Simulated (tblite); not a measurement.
**CH3BF2S (SMILES BSC(F)F) at GFN1-xTB**

Aim: the vertical singlet–triplet gap of CH3BF2S at GFN1-xTB, from 2 runs. Input form: a Python script.

Program for the calculation: tblite 0.8.0.

33 further runs of the same task are left out: 33 set aside as unsound or not needed.

## 1. The molecule

CH3BF2S: 8 atoms, total charge 0, spin state singlet. SMILES: `BSC(F)F`. The coordinates come from a GFN2-xTB relaxation. This is one conformer, not always the lowest.

Bond lengths: B1–S2 1.749 Å, S2–C3 1.846 Å, C3–F4 1.338 Å, C3–F5 1.344 Å, B1–H6 1.166 Å, B1–H7 1.164 Å, C3–H8 1.099 Å. Angles: B1–S2–C3 101.3°, S2–C3–F4 110.0°, S2–C3–F5 110.7°, F4–C3–F5 107.1°, S2–B1–H6 120.1°, S2–B1–H7 116.4°, S2–C3–H8 111.1°, F4–C3–H8 109.0°, F5–C3–H8 108.8°, H6–B1–H7 123.5°.

## 2. Energy and forces at GFN1-xTB

The input, script.py:

```python
# GFN1-xTB energy and gradient
import json
import numpy as np
from tblite.interface import Calculator

symbols = ["B", "S", "C", "F", "F", "H", "H", "H"]
numbers = np.array([5, 16, 6, 9, 9, 1, 1, 1])
positions = np.array([
    [-0.480510, 1.504240, -0.202940],
    [0.695110, 0.627570, 0.749790],
    [0.365350, -1.110430, 0.221870],
    [1.128650, -1.955040, 0.925480],
    [0.677820, -1.280120, -1.074240],
    [-1.215410, 0.927050, -0.899610],
    [-0.479540, 2.662310, -0.089520],
    [-0.691480, -1.375590, 0.369160],
]) / 0.529177210903  # angstrom to bohr

xtb = Calculator("GFN1-xTB", numbers, positions, charge=0, uhf=0)
xtb.set("verbosity", 0)
xtb.set("accuracy", 0.1)
xtb.add("spin-polarization", 1.0)
wfn = xtb.singlepoint()

print(f"Total energy: {wfn.get('energy') * 2625.4996:.8f} kJ/mol")
eps = np.atleast_2d(wfn.get("orbital-energies")) * 27.211386
occ = np.atleast_2d(wfn.get("orbital-occupations"))
filled = occ.sum(axis=0) if eps.shape[0] == 1 else occ[0]
homo = np.nonzero(filled > 0.5)[0].max()
print("  MO   occupation   energy/eV")
for i in range(max(0, homo - 4), min(eps.shape[1], homo + 5)):
    print(f"{i + 1:4d} {filled[i]:10.4f} {eps[0, i]:12.4f}")
mu = wfn.get("dipole") * 2.541746
print(f"dipole: {np.linalg.norm(mu):.4f} D, components " + " ".join(f"{c:.4f}" for c in mu))
q = wfn.get("charges")
g = wfn.get("gradient")
print("atom     charge      dE/dx        dE/dy        dE/dz   (Eh/bohr)")
for i, s in enumerate(symbols):
    print(f"{s:<2}{i + 1:<3} {q[i]:9.4f} {g[i, 0]:12.7f} {g[i, 1]:12.7f} {g[i, 2]:12.7f}")
print(f"gradient norm {np.linalg.norm(g):.6f} Eh/bohr")
out = {k: np.asarray(wfn.get(k)).tolist() for k in ("energy", "gradient", "charges", "dipole", "orbital-energies", "orbital-occupations")}
out.update(symbols=symbols, positions=(positions * 0.529177210903).tolist())
json.dump(out, open("results.json", "w"))
```

Command:

```bash
$ python script.py
```

Output:

```text
Total energy: -50158.04519196 kJ/mol
  MO   occupation   energy/eV
  11     1.0000     -14.9451
  12     1.0000     -13.8669
  13     1.0000     -13.2559
  14     1.0000     -12.7830
  15     1.0000     -12.6332
  16     0.0000      -7.5260
  17     0.0000      -6.0312
  18     0.0000      -3.8802
  19     0.0000      -3.3795
dipole: 2.1267 D, components -1.8702 0.8554 0.5418
atom     charge      dE/dx        dE/dy        dE/dz   (Eh/bohr)
B 1      0.2254   -0.0019476    0.0030902   -0.0014940
S 2     -0.1061   -0.0057543    0.0146404   -0.0006336
C 3      0.4760   -0.0013688   -0.0080765   -0.0023981
F 4     -0.2479    0.0011062   -0.0031340   -0.0011847
F 5     -0.2541    0.0016232   -0.0020787   -0.0017609
H 6     -0.0761    0.0067030    0.0007438    0.0063164
H 7     -0.0634    0.0011102   -0.0072816   -0.0000514
H 8      0.0463   -0.0014721    0.0020965    0.0012063
gradient norm 0.022504 Eh/bohr
```

Run time: 0.39 s. Hardware: 1 thread of Intel Xeon at 2.50GHz (Skylake/Cascade Lake), shared host.

## 3. The triplet at the same level

The input, geom.xyz:

```xyz
8

B     -0.480510     1.504240    -0.202940
S      0.695110     0.627570     0.749790
C      0.365350    -1.110430     0.221870
F      1.128650    -1.955040     0.925480
F      0.677820    -1.280120    -1.074240
H     -1.215410     0.927050    -0.899610
H     -0.479540     2.662310    -0.089520
H     -0.691480    -1.375590     0.369160
```

The input, script.py:

```python
import json
import numpy as np
from tblite.interface import Calculator
from tblite.interface import symbols_to_numbers

symbols = list(map(str, np.loadtxt("geom.xyz", skiprows=2, usecols=0, dtype=str, ndmin=1)))
numbers = np.array(symbols_to_numbers(symbols))
positions = np.loadtxt("geom.xyz", skiprows=2, usecols=(1, 2, 3), ndmin=2) / 0.5291772

calc = Calculator("GFN1-xTB", numbers, positions, charge=0, uhf=2)
calc.set("verbosity", 0)
calc.set("accuracy", 0.1)
calc.add("spin-polarization", 1.0)
wfn = calc.singlepoint()

print(f"Energy: {wfn.get('energy') * 627.5095:.8f} kcal/mol")
eps = np.atleast_2d(wfn.get("orbital-energies")) * 27.211386
occ = np.atleast_2d(wfn.get("orbital-occupations"))
filled = occ.sum(axis=0) if eps.shape[0] == 1 else occ[0]
homo = np.nonzero(filled > 0.5)[0].max()
print("  MO   occupation   energy/eV")
for i in range(max(0, homo - 4), min(eps.shape[1], homo + 5)):
    print(f"{i + 1:4d} {filled[i]:10.4f} {eps[0, i]:12.4f}")
mu = wfn.get("dipole") * 2.541746
print(f"|mu|: {np.linalg.norm(mu):.4f} D, components " + " ".join(f"{c:.4f}" for c in mu))
q = wfn.get("charges")
g = wfn.get("gradient")
print("atom     charge      dE/dx        dE/dy        dE/dz   (Eh/bohr)")
for i, s in enumerate(symbols):
    print(f"{s:<2}{i + 1:<3} {q[i]:9.4f} {g[i, 0]:12.7f} {g[i, 1]:12.7f} {g[i, 2]:12.7f}")
print(f"gradient norm {np.linalg.norm(g):.6f} Eh/bohr")
out = {k: np.asarray(wfn.get(k)).tolist() for k in ("energy", "gradient", "charges", "dipole", "orbital-energies", "orbital-occupations")}
out.update(symbols=symbols, positions=(positions * 0.529177210903).tolist())
json.dump(out, open("results.json", "w"))
```

Command:

```bash
$ python script.py
```

Output:

```text
Energy: -11872.81471634 kcal/mol
  MO   occupation   energy/eV
  12     1.0000     -14.0566
  13     1.0000     -13.2360
  14     1.0000     -12.9387
  15     1.0000     -12.7176
  16     1.0000      -7.4077
  17     0.0000      -6.1722
  18     0.0000      -4.0464
  19     0.0000      -3.5579
  20     0.0000      -2.6939
|mu|: 2.0942 D, components -2.0736 0.1805 0.2305
atom     charge      dE/dx        dE/dy        dE/dz   (Eh/bohr)
B 1     -0.1022    0.0173219   -0.0249465    0.0183557
S 2     -0.0539   -0.0258430    0.0504283   -0.0319660
C 3      0.4841   -0.0149034   -0.0099750    0.0009514
F 4     -0.2397    0.0029176   -0.0035228   -0.0001061
F 5     -0.2463    0.0029926    0.0005590   -0.0007999
H 6      0.0742    0.0143418   -0.0007629    0.0041034
H 7      0.0242    0.0051497   -0.0108231    0.0098038
H 8      0.0597   -0.0019773   -0.0009570   -0.0003423
gradient norm 0.079456 Eh/bohr
```

Run time: 0.46 s. Hardware: 1 thread of Intel Xeon at 2.50GHz (Skylake/Cascade Lake), shared host.

## 4. Summary of results

At GFN1-xTB:

| quantity | value |
| --- | --- |
| singlet: total energy | -19.10419 Eh |
| singlet: dipole moment | 2.13 D |
| singlet: HOMO energy | -12.63 eV |
| singlet: LUMO energy | -7.53 eV |
| singlet: HOMO–LUMO gap | 5.11 eV |
| singlet: largest force on an atom | 0.810 eV/Å |
| triplet: total energy | -18.92053 Eh |
| triplet: dipole moment | 2.09 D |
| triplet: HOMO energy (as the program lists it) | -7.41 eV |
| triplet: LUMO energy (as the program lists it) | -6.17 eV |
| triplet: largest force on an atom | 3.345 eV/Å |
| vertical energy of the triplet above the singlet | 4.998 eV |

What this shows: At this shape the triplet lies 5.00 eV (482 kJ/mol) above the singlet. The largest force (singlet) is 0.81 eV/Å: the shape isn't a stationary point for this species at this level. Mulliken charges (singlet) run from -0.25 on F5 to +0.48 on C3.
